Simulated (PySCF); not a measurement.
# C2N2S2Tb (Tb(NCS)2+): the cost of one run

Method: PBE0, Tb lcecp-1-SVP with ECP54, N def2-SVP, C def2-SVP, S def2-SVP; scalar-relativistic core potentials, no spin–orbit coupling; program: PySCF 2.14.0.

1 further run of the same task is left out (for a known fault of the program).

### Step 1. Where the work starts

7 atoms, charge 1, spin multiplicity 1.

Bond lengths: Tb1–N2 2.344 Å, Tb1–N5 2.344 Å, N2–C3 1.190 Å, C3–S4 1.610 Å, N5–C6 1.190 Å, C6–S7 1.610 Å. Angles: N2–Tb1–N5 131.8°, Tb1–N2–C3 180.0°, N2–C3–S4 180.0°, Tb1–N5–C6 180.0°, N5–C6–S7 180.0°.

Coordinates:

```xyz
7
charge 1, multiplicity 1
Tb    0.0000    0.0000    0.0000
N     2.1392    0.0000    0.9573
C     3.2253    0.0000    1.4434
S     4.6949    0.0000    2.1011
N    -2.1392    0.0000    0.9573
C    -3.2253    0.0000    1.4434
S    -4.6949    0.0000    2.1011
```

Formal oxidation states: Tb +3. Each metal's 8 4f electrons lie in its core potential, so multiplicities, spins and levels count the valence alone.

### Step 2. SCF at the start, singlet

Contents of run.py (the lines that set the calculation):

```python
mol = gto.M(atom='''
Tb     0.00000     0.00000     0.00000
N      2.13920     0.00000     0.95730
C      3.22530     0.00000     1.44340
S      4.69490     0.00000     2.10110
N     -2.13920     0.00000     0.95730
C     -3.22530     0.00000     1.44340
S     -4.69490     0.00000     2.10110''',
    basis={'Tb': 'lcecp-1-SVP', 'N': 'def2-SVP', 'C': 'def2-SVP', 'S': 'def2-SVP'},
    ecp={'Tb': 'lcecp-1-SVP'},
    charge=1, spin=0)
mf = dft.RKS(mol, xc='PBE0')
mf.grids.atom_grid = (50, 194)  # f atoms: unpruned, at least (60, 302)
mf = mf.density_fit()  # fitting sets: Tb AutoAux, N def2-universal-JKFIT, C def2-universal-JKFIT, S def2-universal-JKFIT
mf.conv_tol = 1e-08; mf.max_cycle = 55
mf.kernel(dm0)  # dm0: free metal ions and neutral atoms
```

Run with:

```console
$ OMP_NUM_THREADS=2 python run.py
```

What time and memory should one allow on 2 threads of Intel Xeon 6975P-C (Granite Rapids), shared host?

About 4 s, with a peak of 0.63 GiB.
